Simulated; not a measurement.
# NaTiO2: the cost of one run

Computed with an electronic-structure code (DFT PBE+U (U_eff = 3 eV on Ti 3d), scalar-relativistic, plane waves, PAW, unless a step's input says otherwise).

These runs use a low cutoff (300 eV) and a coarse mesh on purpose, to show what cheap settings give: their numbers aren't properties of the material.

**1. Starting point**

Symmetry: R-3m, No. 166, trigonal system. Conventional cell: a = 3.013 Å, b = 3.013 Å, c = 16.197 Å, α = 90.00°, β = 90.00°, γ = 120.00°. Na (site symmetry -3m) is surrounded by 6 O at 2.35 Å. Ti (site symmetry -3m) has 6 O at 2.07 Å as nearest neighbours. Around O (site symmetry 3m) lie 3 Ti at 2.07 Å and 3 Na at 2.35 Å.

Coordinates:

```xyz
4
Lattice="1.5066 0.8698 5.3990 -1.5066 0.8698 5.3990 0.0000 -1.7397 5.3990" Properties=species:S:1:pos:R:3 pbc="T T T"
Na    0.0000    0.0000    0.0000
Ti    0.0000    0.0000    8.0986
O     0.0000    0.0000   12.3714
O     0.0000    0.0000    3.8257
```

Starting moments: Ti 1.00 μB.

**2. First run, at the start cell**

File input.yaml:

```yaml
crystal:
  lattice:
    - [1.50659145, 0.8698309792, 5.3990454898]
    - [-1.50659145, 0.8698309792, 5.3990454898]
    - [0.0, -1.7396619585, 5.3990454898]
  atoms:
    - { symbol: Na, position: [0.0, 0.0, 0.0] }
    - { symbol: Ti, position: [0.5, 0.5, 0.5], spin: 1.0 }
    - { symbol: O, position: [0.76380361, 0.76380361, 0.76380361] }
    - { symbol: O, position: [0.23619639, 0.23619639, 0.23619639] }
basis:
  ecutwfc: 300
  ecutrho_ratio: 4
kpoints:
  mp_grid: { grid: [5, 5, 5] }
hamiltonian:
  xc: pbe
  hubbard: { sites: [{ species: Ti, l: d, u_eff: 3.0 }] }
scf:
  occupations: { method: gaussian, width: 0.05 }
output:
  forces: true
  stress: true
  eigenvalues: true
  populations: true
  hubbard: { sites: [{ species: Ti, l: d }] }
magnetization:
  spin_polarized: true
```

Run with:

```bash
$ dft run input.yaml --threads 1 --pin off --max-ram 2560MiB --backend cpu --events-out ev --progress --plain --runs-dir out
```

Q: Estimate wall time and peak memory on 1 thread of Intel Xeon Platinum 8488C (Sapphire Rapids), shared host.

About 15 s, with a peak of 0.48 GiB.
